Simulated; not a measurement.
# Bi3Se: a trial structure relaxed

Where does Bi3Se go from the start given, Cu3Au (L1_2) type (Pm-3m, No. 221)?

Method: DFT r2SCAN, scalar-relativistic, plane waves, PAW.

### 1 The structure to begin with

The structure is cubic, space group Pm-3m (No. 221). The conventional cell has a = 4.873 Å, b = 4.873 Å, c = 4.873 Å, α = 90.00°, β = 90.00°, γ = 90.00°. Bi (site symmetry 4/mmm) is surrounded by 8 Bi at 3.45 Å and 4 Se at 3.45 Å. Se (site symmetry m-3m) has 12 Bi at 3.45 Å as nearest neighbours.

As a file:

```cif
data_structure
_symmetry_space_group_name_H-M 'P 1'
_symmetry_Int_Tables_number 1
_cell_length_a 4.8732
_cell_length_b 4.8732
_cell_length_c 4.8732
_cell_angle_alpha 90.000
_cell_angle_beta 90.000
_cell_angle_gamma 90.000
_cell_volume 115.73
loop_
_atom_site_label
_atom_site_type_symbol
_atom_site_fract_x
_atom_site_fract_y
_atom_site_fract_z
_atom_site_occupancy
Bi1 Bi 0.00000 0.50000 0.50000 1
Bi2 Bi 0.50000 0.00000 0.50000 1
Bi3 Bi 0.50000 0.50000 0.00000 1
Se1 Se 0.00000 0.00000 0.00000 1
```

### 2 Probe: one point at the start

File input.yaml:

```yaml
crystal:
  lattice:
    - [4.8732120413, 0.0, 0.0]
    - [0.0, 4.8732120413, 0.0]
    - [0.0, 0.0, 4.8732120413]
  atoms:
    - { symbol: Bi, position: [0.0, 0.5, 0.5] }
    - { symbol: Bi, position: [0.5, 0.0, 0.5] }
    - { symbol: Bi, position: [0.5, 0.5, 0.0] }
    - { symbol: Se, position: [0.0, 0.0, 0.0] }
basis:
  ecutwfc: 500
kpoints:
  mp_grid: { grid: [4, 4, 4] }
hamiltonian:
  xc: r2scan
scf:
  occupations: { method: gaussian, width: 0.1 }
  lower_state_search: "off"
output:
  forces: true
  stress: true
  eigenvalues: true
```

The run is started by

```
$ dft run input.yaml --threads 1 --pin off --max-ram 2560MiB --backend cpu --events-out ev --progress --plain --runs-dir out
```

The log of the run:

```text
Warning: RAYON_NUM_THREADS=1 ignored (pool sized by the plan → 1); use --threads N
Engine: dft, x86_64-unknown-linux-gnu
Pseudopotentials: kind: paw
Pseudopotential: Bi, paw, valence charge 15, recommended cutoff 500 eV (meta_gga), Bi.paw
Pseudopotential: Se, paw, valence charge 16, recommended cutoff 500 eV (meta_gga), Se.paw
Functional definition: r2SCAN
  parameter k0 = 0.174
  parameter k1 = 0.065
  parameter a1 = 4.9479
  exchange = r2scan_x(k0 = k0, k1 = k1, a1 = a1)
  correlation = r2scan_c
Crystal: 4 atoms, lattice volume = 115.730 Å³
Basis set: ecut = 500 eV, 2945 PW (Γ), exchange–correlation on 144×144×144 points (64 copies of the dense FFT grid, shifted against one another)
Bands: 37, of which v1, the nominal top of the filled ones, is band 31 counted from 1 (30 counted from 0)
Symmetry: 48 space group operations
Space group: Pm-3m (ITA 221), of the structure as read, at distance tolerance 4.9e-5 Å
k-points: 10 of 64
Non-local potential: Bi, projectors of the file, l = 0: 2, l = 1: 2, l = 2: 2, l = 3: 2
Non-local potential: Se, projectors of the file, l = 0: 2, l = 1: 2, l = 2: 3, l = 3: 1
PAW form: soft (Blöchl's): semilocal exchange-correlation on the pseudo side does not see the compensation charge
PAW frozen core: Bi, regenerated for the run's functional (the file was generated under x = pbe(κ = 0.804, μ = 0.2195149727645171), c = pbe(β = 0.06672455060314922))
PAW frozen core: Se, regenerated for the run's functional (the file was generated under x = pbe(κ = 0.804, μ = 0.2195149727645171), c = pbe(β = 0.06672455060314922))
PAW one-centre angular grid: Bi, 590 points (default); XC on 160 Gauss nodes
PAW one-centre angular grid: Se, 590 points (default); XC on 160 Gauss nodes
Initial density: superposition of atomic densities (neutral atoms: chi_scale 0, normalization atom), corrected by the library's trained network
Initial wavefunctions: pseudopotential atomic-orbital guess
Functional: x = r2scan, c = r2scan; τ floored in thin density (d = 2e-4 eV/Å³)
SCF iter   1: F=-42709.882677 eV  HF=-42709.876794 eV  |F-HF|=5.88e-3  |Δ(HF+E_count)|=         —  Δρ=3.10e-3  dr2=1.53e-2  dr2_τ=1.36e-3  ethr=1.77e-3  ⟨swp⟩=7.5  Hψ=1725  notcnv=0
preconditioner: auto → Resta (q_TF=auto, 2.452 Å⁻¹)  ε∞=2.6  [insulator: Δε(μ)=0.147 eV  Ē_g=19.387 eV  σ=0.100 eV  W_gap=0.70  n_scr=26 (ndim 8)  ℏωp=24.7 eV  f_vac=0.000  D(μ)=2.76/eV (n_scr^D=18)  ε∞_Penn≈2.6]
SCF iter   2: F=-42709.892289 eV  HF=-42709.891249 eV  |F-HF|=1.04e-3  |Δ(HF+E_count)|=   1.45e-2  Δρ=1.43e-3  dr2=1.77e-3  dr2_τ=1.90e-4  ethr=2.51e-5  ⟨swp⟩=2.0  Hψ=811  notcnv=0  defer=7
SCF iter   3: F=-42709.892724 eV  HF=-42709.892517 eV  |F-HF|=2.07e-4  |Δ(HF+E_count)|=   1.27e-3  Δρ=5.72e-4  dr2=3.90e-4  dr2_τ=1.69e-5  ethr=2.90e-6  ⟨swp⟩=2.0  Hψ=700  notcnv=0  defer=7
SCF iter   4: F=-42709.892834 eV  HF=-42709.892813 eV  |F-HF|=2.18e-5  |Δ(HF+E_count)|=   2.95e-4  Δρ=1.94e-4  dr2=4.83e-5  dr2_τ=1.64e-6  ethr=6.39e-7  ⟨swp⟩=2.0  Hψ=503  notcnv=0  defer=7
SCF iter   5: F=-42709.892871 eV  HF=-42709.892870 eV  |F-HF|=1.05e-6  |Δ(HF+E_count)|=   5.73e-5  Δρ=3.78e-5  dr2=2.07e-6  dr2_τ=5.13e-8  ethr=7.92e-8  ⟨swp⟩=2.0  Hψ=457  notcnv=0  defer=7
SCF iter   6: F=-42709.892871 eV  HF=-42709.892871 eV  |F-HF|=1.74e-7  |Δ(HF+E_count)|=   1.30e-6  Δρ=1.30e-5  dr2=1.98e-7  dr2_τ=4.98e-9  ethr=3.40e-9  ⟨swp⟩=2.0  Hψ=461  notcnv=0  defer=7
SCF iter   7: F=-42709.892871 eV  HF=-42709.892871 eV  |F-HF|=2.40e-9  |Δ(HF+E_count)|=   2.13e-7  Δρ=1.95e-6  dr2=3.28e-9  dr2_τ=1.25e-10  ethr=1.64e-10  ⟨swp⟩=9.9  Hψ=1781  notcnv=0
SCF 1 converged in 7 iterations: F = -42709.892871 eV  dr2 = 3.28e-9
SCF converged after 7 iterations
Free energy (F): -42709.892871 eV
Harris-Foulkes:  -42709.892871 eV  (|F-HF|=2.40e-9)
Internal energy: -42709.879163 eV  (E = F + TS)
E sigma→0 (E₀):  -42709.886017 eV
Entropy (-TS):   -0.013709 eV (-3.427 meV/atom)
Fermi energy:    11.321005 eV
--- Per-component energies (eV) ---
  E_band       = -647.075344
  E_kinetic    = 1019.129587
  E_local      = -6471.814254  (includes V_loc(G=0)·N_el)
  E_nonlocal   = 1090.184455
  E_hartree    = 2466.227072
  E_xc         = -519.570675
  E_vxc        = -573.646452  (∫ρ·V_xc dr)
  E_paw        = -33991.064497  (= ΣΔE_a)
  E_vpaw       = -681.151643  (= ΣTr[D̂ρ^β])
  E_aug_tail   = -0.000998  (compensation charges beyond the density's cutoff)
  E_vtau       = 37.772124  (kinetic-family band-sum trace: ∫τ·v_τ [+ j·A + Jᵃ·Aᵃ] dr)
  E_ewald      = -6303.831723
  E_core_change = 0.861871  (= ΣΔE_core)
  E_smearing   = -0.013709  (= −TS)
  E_closure    = -0.000000  (closes the sum)
  Σ components = -42709.892871   (vs F -42709.892871, Δ=0.00e0)
--- Forces (eV/Å), atoms counted from 1 ---
  atom   1  Bi     0.00000000     0.00000000    -0.00000000
  atom   2  Bi    -0.00000000    -0.00000000    -0.00000000
  atom   3  Bi    -0.00000000    -0.00000000    -0.00000000
  atom   4  Se    -0.00000000     0.00000000    -0.00000000
  max |Σ_I F_I| component: 5.27e-29 eV/Å
--- Stress (GPa, compression-positive) ---
       -0.249638       0.000000      -0.000000
       -0.000000      -0.249638       0.000000
        0.000000       0.000000      -0.249638
  P = ⅓ Tr σ = -0.2496 GPa (-2.496 kbar)
--- Band table (eV; the first three rows and the last of 10) ---
  k-point 0: bands = ["-37.7524", "-37.7524", "-37.7524", "-37.7521", "-37.7521", "-12.7191", "-12.7191", "-12.7191", "-12.6748", "-12.6456", "-12.6456", "-12.5686", "-12.5686", "-12.5686", "-12.5047", "-12.5047", "-12.4915", "-12.4330", "-12.4330", "-12.4330", "-3.4808", "-0.6129", "1.5871", "1.5871", "6.3450", "6.3450", "6.3450", "10.3223", "10.3223", "10.3223", "12.1804", "12.1804", "12.1804", "15.6868", "16.0744", "16.0744", "16.0744"]
  k-point 1: bands = ["-37.7524", "-37.7524", "-37.7524", "-37.7521", "-37.7521", "-12.7145", "-12.6806", "-12.6806", "-12.6523", "-12.6433", "-12.6254", "-12.5732", "-12.5694", "-12.5694", "-12.5246", "-12.5101", "-12.5043", "-12.4750", "-12.4750", "-12.4329", "-3.1580", "-0.8777", "0.8300", "1.6387", "6.7823", "6.7823", "7.8491", "9.7163", "9.7163", "9.8608", "11.1585", "11.9314", "11.9314", "14.1182", "15.0027", "15.0027", "16.7324"]
  k-point 2: bands = ["-37.7524", "-37.7524", "-37.7524", "-37.7521", "-37.7521", "-12.7096", "-12.6421", "-12.6161", "-12.6042", "-12.6042", "-12.5937", "-12.5781", "-12.5750", "-12.5750", "-12.5571", "-12.5503", "-12.5503", "-12.5403", "-12.5039", "-12.4329", "-2.5795", "-1.5365", "0.4146", "1.6924", "7.7562", "7.7562", "8.3798", "8.3798", "9.0022", "10.4743", "11.0720", "11.2572", "12.3832", "12.3832", "13.8544", "13.8544", "18.2435"]
  k-point 9: bands = ["-37.7524", "-37.7524", "-37.7524", "-37.7521", "-37.7521", "-12.6589", "-12.6589", "-12.6589", "-12.6489", "-12.6477", "-12.6477", "-12.6477", "-12.5485", "-12.5485", "-12.5208", "-12.5208", "-12.5208", "-12.4681", "-12.4681", "-12.4681", "-2.0250", "0.2093", "0.2093", "0.2093", "5.4502", "5.6241", "5.6241", "5.6241", "12.3227", "12.3227", "12.3227", "15.2703", "15.2703", "15.6829", "15.6829", "15.6829", "18.3838"]
```

Run time: 3.5 s. Hardware: 1 thread of Intel Xeon 6975P-C (Granite Rapids), shared host; peak memory 0.63 GiB.

Read-out: pressure -0.2 GPa, largest force 0.00 eV/Å, gap on this mesh none (metal). The gap decides the next run's mesh: 10×10×10 points.

(Continued in part 2 of 2.)
